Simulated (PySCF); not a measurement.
# C₃H₁₀Si: core binding energies at several levels of theory

Aim: compute the core binding energies of C₃H₁₀Si (`CC[SiH2]C`) at several levels, and see how far they spread and what each costs.

Programs: PySCF 2.14.0, with density-fitted response routines of our own. Each step states its level of theory. These are calculated values for one molecule in the gas phase, unless marked as measured. Atoms count from 0, in the outputs and in this text.

## 1. The molecule as given

14 atoms, charge 0, multiplicity 1; geometry from: GFN2-xTB. The atoms were then displaced at random by about 0.01 Å, so the start is not that level's minimum.

Bonds of the start (Å): C0–C1 1.49, C1–Si2 1.90, Si2–C3 1.95, C0–H4 1.09, C0–H5 1.12, C0–H6 1.10, C1–H7 1.09, C1–H8 1.10, Si2–H9 1.48, Si2–H10 1.45, C3–H11 1.09, C3–H12 1.08, C3–H13 1.05.

## 2. Geometry optimisation at PBE0-D3(BJ)/def2-SVP

What the job is given:

```
{"job": {"xc": "PBE0", "basis": "def2-SVP", "d3": "d3bj", "grid": 1, "shake": 0.01, "kind": "geom"}, "charge": 0, "multiplicity": 1}
C     -2.118480    -0.236860     0.340330
C     -0.707430    -0.686060     0.143110
Si     0.505610     0.756730    -0.077480
C      2.323850     0.073160    -0.189490
H     -2.818900    -1.063040     0.442950
H     -2.471860     0.377160    -0.522970
H     -2.212460     0.413380     1.221470
H     -0.642540    -1.333780    -0.730630
H     -0.416000    -1.287060     1.022830
H      0.423870     1.664200     1.093430
H      0.188820     1.501040    -1.284360
H      2.584050    -0.444950     0.731880
H      2.364570    -0.622240    -1.016960
H      2.989750     0.873240    -0.341780
```

The run is started by

```sh
$ OMP_NUM_THREADS=1 python probes_run.py task.json out
```

This one command runs all jobs of the session in turn.

Standard output:

```text
step   0  E = -409.39088161  max force = 0.046714
step   1  E = -409.39626939  max force = 0.008166
step   2  E = -409.39676673  max force = 0.002114
step   3  E = -409.39680942  max force = 0.000398
step   4  E = -409.39681945  max force = 0.000311
optimisation converged
```

Run time: 16 s. Hardware: 1 thread of Arm Neoverse V2, shared host; peak memory 0.46 GiB.

Along the way:

```tsv
step	energy from step 0 (eV)	largest force component (eV/Å)
0	0.0000	2.4021
1	-0.1466	0.4199
2	-0.1601	0.1087
3	-0.1613	0.0205
4	-0.1616	0.0160
```

Distances of close pairs at the start and the end, largest changes first:

```tsv
bond	before (Å)	after (Å)	change (Å)
Si2–C3	1.946	1.881	-0.065
C3–H13	1.052	1.100	+0.048
Si2–H10	1.453	1.500	+0.047
C0–C1	1.494	1.526	+0.032
C3–H12	1.082	1.101	+0.020
Si2–H9	1.484	1.500	+0.017
C0–H5	1.117	1.102	-0.015
C1–H7	1.090	1.105	+0.015
```

The final coordinates are the input of the step that follows.

```tsv
at the end point	value
rotational constants (GHz, main isotopes)	14.987, 2.672, 2.436
dipole moment (D)	0.83
```

## 3. X-ray photoelectron lines: SCAN, X2C

What the job is given:

```
{"job": {"kind": "xps"}, "charge": 0, "multiplicity": 1}
C     -2.138661    -0.167939     0.449804
C     -0.711041    -0.661627     0.232768
Si     0.553093     0.712678    -0.045893
C      2.267162     0.018608    -0.389208
H     -2.842648    -1.001246     0.602955
H     -2.501369     0.412948    -0.413227
H     -2.210336     0.486567     1.333283
H     -0.664700    -1.340960    -0.636973
H     -0.374278    -1.261354     1.096916
H      0.599274     1.599461     1.163246
H      0.109588     1.561349    -1.200341
H      2.630842    -0.581453     0.459335
H      2.255576    -0.625733    -1.282207
H      2.990987     0.828395    -0.566306
```

Method: delta-SCF UKS SCAN, pcX-2 on the ionised atom, pcseg-1 elsewhere, spin-free X2C.

Standard output:

```text
ground state, core basis on atom 0 (C), 141 functions
  cycle   1  E = -410.26236281  |g| = 5.54e-01
  cycle   2  E = -410.19331908  |g| = 7.32e-01
  cycle   3  E = -410.34526074  |g| = 4.45e-02
  cycle   4  E = -410.34571511  |g| = 2.37e-02
  cycle   5  E = -410.34585617  |g| = 8.28e-03
  cycle   6  E = -410.34587819  |g| = 1.20e-03
  cycle   7  E = -410.34587925  |g| = 3.48e-04
  E(ground) = -410.38269785 Eh
hole in C 1s of atom 0
  cycle   1  E = -399.10804193  |g| = 1.50e+00
  cycle   2  E = -398.54358934  |g| = 1.74e+00
  cycle   3  E = -399.62852801  |g| = 3.08e-01
  cycle   4  E = -399.66289229  |g| = 8.62e-02
  cycle   5  E = -399.66588720  |g| = 4.02e-02
  cycle   6  E = -399.66672002  |g| = 7.39e-03
  cycle   7  E = -399.66675225  |g| = 3.44e-03
  cycle   8  E = -399.66676120  |g| = 1.43e-03
  cycle   9  E = -399.66676330  |g| = 8.34e-04
  cycle  10  E = -399.66676309  |g| = 2.12e-04
  E(ion) = -399.70279858 Eh   <S^2> = 0.7686   hole on atom = 1.000   binding energy = 290.615 eV
ground state, core basis on atom 1 (C), 141 functions
  cycle   1  E = -410.34675073  |g| = 5.88e-02
  cycle   2  E = -410.34669408  |g| = 2.48e-02
  cycle   3  E = -410.34673809  |g| = 2.10e-02
  cycle   4  E = -410.34684848  |g| = 1.61e-03
  cycle   5  E = -410.34684595  |g| = 3.12e-04
  E(ground) = -410.38376168 Eh
hole in C 1s of atom 1
  cycle   1  E = -399.11333324  |g| = 1.51e+00
  cycle   2  E = -398.42903738  |g| = 1.83e+00
  cycle   3  E = -399.64390312  |g| = 3.24e-01
  cycle   4  E = -399.68417234  |g| = 8.62e-02
  cycle   5  E = -399.68692411  |g| = 3.85e-02
  cycle   6  E = -399.68768960  |g| = 7.77e-03
  cycle   7  E = -399.68772579  |g| = 3.20e-03
  cycle   8  E = -399.68773118  |g| = 1.25e-03
  cycle   9  E = -399.68773254  |g| = 6.19e-04
  cycle  10  E = -399.68773211  |g| = 1.33e-04
  E(ion) = -399.72378458 Eh   <S^2> = 0.7685   hole on atom = 1.000   binding energy = 290.073 eV
ground state, core basis on atom 2 (Si), 152 functions
  cycle   1  E = -410.44142816  |g| = 2.87e-01
  cycle   2  E = -410.44148995  |g| = 3.50e-02
  cycle   3  E = -410.44147509  |g| = 2.63e-02
  cycle   4  E = -410.44158600  |g| = 6.11e-03
  cycle   5  E = -410.44159729  |g| = 6.29e-04
  cycle   6  E = -410.44159862  |g| = 1.18e-04
  E(ground) = -410.43704228 Eh
hole in Si 1s of atom 2
  cycle   1  E = -341.53486975  |g| = 4.35e+00
  cycle   2  E = -341.74965717  |g| = 2.08e+00
  cycle   3  E = -342.34090575  |g| = 6.57e-01
  cycle   4  E = -342.56804321  |g| = 2.19e-01
  cycle   5  E = -342.59431190  |g| = 5.30e-02
  cycle   6  E = -342.59534504  |g| = 2.74e-02
  cycle   7  E = -342.59574567  |g| = 6.24e-03
  cycle   8  E = -342.59576009  |g| = 3.53e-03
  cycle   9  E = -342.59576715  |g| = 4.60e-04
  E(ion) = -342.59921722 Eh   <S^2> = 0.7523   hole on atom = 1.000   binding energy = 1845.961 eV
hole in Si 2p of atom 2
  cycle   1  E = -406.19398224  |g| = 1.24e+00
  cycle   2  E = -406.11257860  |g| = 1.07e+00
  cycle   3  E = -406.49354421  |g| = 2.07e-01
  cycle   4  E = -406.51783667  |g| = 6.67e-02
  cycle   5  E = -406.51988826  |g| = 2.80e-02
  cycle   6  E = -406.52032532  |g| = 4.87e-03
  cycle   7  E = -406.52033598  |g| = 2.67e-03
  cycle   8  E = -406.52034079  |g| = 5.45e-04
  cycle   9  E = -406.52033919  |g| = 2.50e-04
  E(ion) = -406.52689391 Eh   <S^2> = 0.7525   hole on atom = 1.003   binding energy = 106.401 eV
  2p3/2 = 106.204 eV   2p1/2 = 106.828 eV
ground state, core basis on atom 3 (C), 141 functions
  cycle   1  E = -410.34556834  |g| = 6.07e-02
  cycle   2  E = -410.34555696  |g| = 2.62e-02
  cycle   3  E = -410.34565810  |g| = 1.88e-02
  cycle   4  E = -410.34574939  |g| = 3.49e-03
  cycle   5  E = -410.34575358  |g| = 3.19e-04
  E(ground) = -410.38280810 Eh
hole in C 1s of atom 3
  cycle   1  E = -399.11729009  |g| = 1.50e+00
  cycle   2  E = -398.58986687  |g| = 1.71e+00
  cycle   3  E = -399.64710565  |g| = 3.01e-01
  cycle   4  E = -399.67894797  |g| = 1.01e-01
  cycle   5  E = -399.68348354  |g| = 4.00e-02
  cycle   6  E = -399.68428582  |g| = 6.62e-03
  cycle   7  E = -399.68431001  |g| = 3.48e-03
  cycle   8  E = -399.68431857  |g| = 1.23e-03
  cycle   9  E = -399.68431962  |g| = 6.31e-04
  cycle  10  E = -399.68431973  |g| = 1.18e-04
  E(ion) = -399.72029586 Eh   <S^2> = 0.7676   hole on atom = 1.000   binding energy = 290.142 eV
```

It took 24 s on 1 thread of Arm Neoverse V2, shared host; peak memory 0.58 GiB.

Binding energies by hole, beside the orbital energy of the ground state; the difference holds orbital relaxation and, for a density functional, its self-interaction error:

```tsv
hole	stands for	environment	ΔSCF (eV; 2p as the shell's mean)	−ε (eV)	⟨S²⟩
C1s on C0	C0	methyl carbon	290.61	273.4	0.769
C1s on C1	C1	sp3 CH2 bonded to Si	290.07	273.3	0.768
Si1s on Si2	Si2	silicon bonded to 2 C, 2 H	1845.96	1792.8	0.752
Si2p on Si2	Si2	silicon bonded to 2 C, 2 H	106.41	95.7	0.752
C1s on C3	C3	methyl carbon bonded to Si	290.14	273.2	0.768
```

With the spin-orbit splitting: Si2 2p3/2 106.20, 2p1/2 106.83 eV. The table gives each 2p level as the mean over the whole 2p shell (two parts 2p3/2, one part 2p1/2), which differs a little from the single hole in the log.

## 4. Core-electron binding energies: B3LYP, X2C

Same as in step 3 but for these lines:

```diff
@@ -1,2 +1,2 @@
-{"job": {"kind": "xps"}, "charge": 0, "multiplicity": 1}
+{"job": {"kind": "xps", "xc": "B3LYP"}, "charge": 0, "multiplicity": 1}
 C     -2.138661    -0.167939     0.449804
```

Level: delta-SCF UKS B3LYP, pcX-2 on the ionised atom, pcseg-1 elsewhere, spin-free X2C.

Standard output:

```text
ground state, core basis on atom 0 (C), 141 functions
  cycle   1  E = -410.39506408  |g| = 4.52e-01
  cycle   2  E = -410.36589507  |g| = 5.57e-01
  cycle   3  E = -410.44958662  |g| = 2.72e-02
  cycle   4  E = -410.44974215  |g| = 1.55e-02
  cycle   5  E = -410.44980261  |g| = 4.10e-03
  cycle   6  E = -410.44980714  |g| = 4.46e-04
  E(ground) = -410.44960580 Eh
hole in C 1s of atom 0
  cycle   1  E = -399.21486178  |g| = 1.51e+00
  cycle   2  E = -398.77937546  |g| = 1.67e+00
  cycle   3  E = -399.74013365  |g| = 2.50e-01
  cycle   4  E = -399.76427574  |g| = 5.23e-02
  cycle   5  E = -399.76545133  |g| = 2.22e-02
  cycle   6  E = -399.76571442  |g| = 3.29e-03
  cycle   7  E = -399.76572319  |g| = 1.46e-03
  cycle   8  E = -399.76572526  |g| = 7.46e-04
  cycle   9  E = -399.76572562  |g| = 2.87e-04
  E(ion) = -399.76554917 Eh   <S^2> = 0.7600   hole on atom = 1.000   binding energy = 290.728 eV
ground state, core basis on atom 1 (C), 141 functions
  cycle   1  E = -410.45024234  |g| = 4.16e-02
  cycle   2  E = -410.45022408  |g| = 1.46e-02
  cycle   3  E = -410.45022560  |g| = 1.44e-02
  cycle   4  E = -410.45027702  |g| = 5.98e-04
  cycle   5  E = -410.45027648  |g| = 1.68e-04
  E(ground) = -410.45006463 Eh
hole in C 1s of atom 1
  cycle   1  E = -399.22147612  |g| = 1.52e+00
  cycle   2  E = -398.67475475  |g| = 1.76e+00
  cycle   3  E = -399.75919328  |g| = 2.62e-01
  cycle   4  E = -399.78626034  |g| = 5.98e-02
  cycle   5  E = -399.78773513  |g| = 2.39e-02
  cycle   6  E = -399.78803908  |g| = 3.10e-03
  cycle   7  E = -399.78804550  |g| = 1.51e-03
  cycle   8  E = -399.78804710  |g| = 7.22e-04
  cycle   9  E = -399.78804809  |g| = 1.81e-04
  E(ion) = -399.78788711 Eh   <S^2> = 0.7601   hole on atom = 1.000   binding energy = 290.133 eV
ground state, core basis on atom 2 (Si), 152 functions
  cycle   1  E = -410.51806604  |g| = 1.64e-01
  cycle   2  E = -410.51815493  |g| = 3.69e-02
  cycle   3  E = -410.51820176  |g| = 2.22e-02
  cycle   4  E = -410.51828192  |g| = 5.73e-03
  cycle   5  E = -410.51829013  |g| = 6.11e-04
  cycle   6  E = -410.51829026  |g| = 6.34e-05
  E(ground) = -410.51812810 Eh
hole in Si 1s of atom 2
  cycle   1  E = -341.64922413  |g| = 4.39e+00
  cycle   2  E = -342.00994115  |g| = 2.00e+00
  cycle   3  E = -342.56768211  |g| = 5.54e-01
  cycle   4  E = -342.70895158  |g| = 1.85e-01
  cycle   5  E = -342.72781051  |g| = 4.06e-02
  cycle   6  E = -342.72865779  |g| = 9.67e-03
  cycle   7  E = -342.72870594  |g| = 2.10e-03
  cycle   8  E = -342.72870835  |g| = 6.27e-04
  cycle   9  E = -342.72870886  |g| = 1.43e-04
  E(ion) = -342.72852452 Eh   <S^2> = 0.7518   hole on atom = 1.000   binding energy = 1844.649 eV
hole in Si 2p of atom 2
  cycle   1  E = -406.27806405  |g| = 1.23e+00
  cycle   2  E = -406.29034427  |g| = 9.84e-01
  cycle   3  E = -406.59474563  |g| = 1.47e-01
  cycle   4  E = -406.60655329  |g| = 5.38e-02
  cycle   5  E = -406.60790550  |g| = 1.98e-02
  cycle   6  E = -406.60812618  |g| = 1.64e-03
  cycle   7  E = -406.60812678  |g| = 9.58e-04
  cycle   8  E = -406.60812741  |g| = 2.69e-04
  E(ion) = -406.60795301 Eh   <S^2> = 0.7523   hole on atom = 1.002   binding energy = 106.401 eV
  2p3/2 = 106.208 eV   2p1/2 = 106.827 eV
ground state, core basis on atom 3 (C), 141 functions
  cycle   1  E = -410.44969547  |g| = 4.35e-02
  cycle   2  E = -410.44970270  |g| = 1.67e-02
  cycle   3  E = -410.44974276  |g| = 1.23e-02
  cycle   4  E = -410.44978315  |g| = 2.02e-03
  cycle   5  E = -410.44978467  |g| = 1.37e-04
  E(ground) = -410.44962139 Eh
hole in C 1s of atom 3
  cycle   1  E = -399.22518087  |g| = 1.51e+00
  cycle   2  E = -398.80641276  |g| = 1.66e+00
  cycle   3  E = -399.75953164  |g| = 2.45e-01
  cycle   4  E = -399.78218408  |g| = 6.54e-02
  cycle   5  E = -399.78416975  |g| = 2.31e-02
  cycle   6  E = -399.78445451  |g| = 2.81e-03
  cycle   7  E = -399.78445991  |g| = 1.37e-03
  cycle   8  E = -399.78446173  |g| = 7.03e-04
  cycle   9  E = -399.78446173  |g| = 2.00e-04
  E(ion) = -399.78429905 Eh   <S^2> = 0.7597   hole on atom = 1.000   binding energy = 290.218 eV
```

Wall time 26 s (1 thread of Arm Neoverse V2, shared host); peak memory 0.62 GiB.

The holes in one table. −ε is the ground-state orbital energy:

```tsv
hole	stands for	environment	ΔSCF (eV; 2p as the shell's mean)	−ε (eV)	⟨S²⟩
C1s on C0	C0	methyl carbon	290.73	276.8	0.760
C1s on C1	C1	sp3 CH2 bonded to Si	290.13	276.6	0.760
Si1s on Si2	Si2	silicon bonded to 2 C, 2 H	1844.65	1802.4	0.752
Si2p on Si2	Si2	silicon bonded to 2 C, 2 H	106.41	98.3	0.752
C1s on C3	C3	methyl carbon bonded to Si	290.22	276.5	0.760
```

With the spin-orbit splitting: Si2 2p3/2 106.21, 2p1/2 106.83 eV. The table gives each 2p level as the mean over the whole 2p shell (two parts 2p3/2, one part 2p1/2), which differs a little from the single hole in the log.

## 5. Core holes by ΔSCF: PBE0, X2C

Same as in step 4 but for these lines:

```diff
@@ -1,2 +1,2 @@
-{"job": {"kind": "xps", "xc": "B3LYP"}, "charge": 0, "multiplicity": 1}
+{"job": {"kind": "xps", "xc": "PBE0"}, "charge": 0, "multiplicity": 1}
 C     -2.138661    -0.167939     0.449804
```

With the program's defaults for keys left out, this is: delta-SCF UKS PBE0, pcX-2 on the ionised atom, pcseg-1 elsewhere, spin-free X2C.

Standard output:

```text
ground state, core basis on atom 0 (C), 141 functions
  cycle   1  E = -410.10109393  |g| = 3.84e-01
  cycle   2  E = -410.09044915  |g| = 4.34e-01
  cycle   3  E = -410.14067977  |g| = 2.12e-02
  cycle   4  E = -410.14077052  |g| = 1.21e-02
  cycle   5  E = -410.14080781  |g| = 2.90e-03
  cycle   6  E = -410.14080985  |g| = 3.28e-04
  E(ground) = -410.14066527 Eh
hole in C 1s of atom 0
  cycle   1  E = -398.92764595  |g| = 1.51e+00
  cycle   2  E = -398.62201371  |g| = 1.55e+00
  cycle   3  E = -399.45424681  |g| = 2.38e-01
  cycle   4  E = -399.47658012  |g| = 4.42e-02
  cycle   5  E = -399.47744368  |g| = 1.79e-02
  cycle   6  E = -399.47761933  |g| = 3.22e-03
  cycle   7  E = -399.47762865  |g| = 1.47e-03
  cycle   8  E = -399.47763110  |g| = 7.17e-04
  cycle   9  E = -399.47763219  |g| = 2.71e-04
  E(ion) = -399.47750246 Eh   <S^2> = 0.7631   hole on atom = 1.000   binding energy = 290.159 eV
ground state, core basis on atom 1 (C), 141 functions
  cycle   1  E = -410.14178950  |g| = 5.78e-02
  cycle   2  E = -410.14178275  |g| = 1.26e-02
  cycle   3  E = -410.14177708  |g| = 1.33e-02
  cycle   4  E = -410.14182217  |g| = 6.03e-04
  cycle   5  E = -410.14182214  |g| = 1.22e-04
  E(ground) = -410.14166388 Eh
hole in C 1s of atom 1
  cycle   1  E = -398.93198293  |g| = 1.52e+00
  cycle   2  E = -398.52012438  |g| = 1.64e+00
  cycle   3  E = -399.47115847  |g| = 2.52e-01
  cycle   4  E = -399.49673852  |g| = 5.17e-02
  cycle   5  E = -399.49786536  |g| = 1.98e-02
  cycle   6  E = -399.49807403  |g| = 3.02e-03
  cycle   7  E = -399.49808294  |g| = 1.47e-03
  cycle   8  E = -399.49808412  |g| = 7.45e-04
  cycle   9  E = -399.49808520  |g| = 1.83e-04
  E(ion) = -399.49796231 Eh   <S^2> = 0.7634   hole on atom = 1.000   binding energy = 289.630 eV
ground state, core basis on atom 2 (Si), 152 functions
  cycle   1  E = -410.20834409  |g| = 2.09e-01
  cycle   2  E = -410.20838604  |g| = 3.02e-02
  cycle   3  E = -410.20837749  |g| = 2.54e-02
  cycle   4  E = -410.20851632  |g| = 4.60e-03
  cycle   5  E = -410.20852066  |g| = 3.94e-04
  E(ground) = -410.20838350 Eh
hole in Si 1s of atom 2
  cycle   1  E = -341.37138190  |g| = 4.39e+00
  cycle   2  E = -341.83847913  |g| = 1.87e+00
  cycle   3  E = -342.32776355  |g| = 4.86e-01
  cycle   4  E = -342.43656760  |g| = 1.56e-01
  cycle   5  E = -342.45012392  |g| = 3.10e-02
  cycle   6  E = -342.45061486  |g| = 7.34e-03
  cycle   7  E = -342.45064249  |g| = 1.57e-03
  cycle   8  E = -342.45064406  |g| = 5.13e-04
  cycle   9  E = -342.45064394  |g| = 1.49e-04
  E(ion) = -342.45047943 Eh   <S^2> = 0.7519   hole on atom = 1.000   binding energy = 1843.786 eV
hole in Si 2p of atom 2
  cycle   1  E = -405.98215972  |g| = 1.23e+00
  cycle   2  E = -406.04132061  |g| = 9.09e-01
  cycle   3  E = -406.30038020  |g| = 1.34e-01
  cycle   4  E = -406.31019010  |g| = 4.60e-02
  cycle   5  E = -406.31119648  |g| = 1.60e-02
  cycle   6  E = -406.31133876  |g| = 1.48e-03
  cycle   7  E = -406.31133918  |g| = 8.77e-04
  cycle   8  E = -406.31134096  |g| = 2.91e-04
  E(ion) = -406.31118124 Eh   <S^2> = 0.7528   hole on atom = 1.002   binding energy = 106.048 eV
  2p3/2 = 105.855 eV   2p1/2 = 106.471 eV
ground state, core basis on atom 3 (C), 141 functions
  cycle   1  E = -410.14066931  |g| = 5.78e-02
  cycle   2  E = -410.14068012  |g| = 1.11e-02
  cycle   3  E = -410.14068308  |g| = 1.08e-02
  cycle   4  E = -410.14071341  |g| = 1.19e-03
  cycle   5  E = -410.14071529  |g| = 8.56e-05
  E(ground) = -410.14061709 Eh
hole in C 1s of atom 3
  cycle   1  E = -398.93607737  |g| = 1.51e+00
  cycle   2  E = -398.64304001  |g| = 1.54e+00
  cycle   3  E = -399.47270100  |g| = 2.32e-01
  cycle   4  E = -399.49368350  |g| = 5.59e-02
  cycle   5  E = -399.49513929  |g| = 1.95e-02
  cycle   6  E = -399.49534541  |g| = 2.76e-03
  cycle   7  E = -399.49535314  |g| = 1.35e-03
  cycle   8  E = -399.49535529  |g| = 7.04e-04
  cycle   9  E = -399.49535499  |g| = 1.98e-04
  E(ion) = -399.49523253 Eh   <S^2> = 0.7627   hole on atom = 1.000   binding energy = 289.676 eV
```

Run time: 27 s. Hardware: 1 thread of Arm Neoverse V2, shared host; peak memory 0.62 GiB.

The holes in one table. −ε is the ground-state orbital energy:

```tsv
hole	stands for	environment	ΔSCF (eV; 2p as the shell's mean)	−ε (eV)	⟨S²⟩
C1s on C0	C0	methyl carbon	290.16	278.1	0.763
C1s on C1	C1	sp3 CH2 bonded to Si	289.63	278.1	0.763
Si1s on Si2	Si2	silicon bonded to 2 C, 2 H	1843.79	1806.1	0.752
Si2p on Si2	Si2	silicon bonded to 2 C, 2 H	106.06	99.0	0.753
C1s on C3	C3	methyl carbon bonded to Si	289.68	277.9	0.763
```

With the spin-orbit splitting: Si2 2p3/2 105.86, 2p1/2 106.47 eV. The table gives each 2p level as the mean over the whole 2p shell (two parts 2p3/2, one part 2p1/2), which differs a little from the single hole in the log.

[end of part 1 of 3]
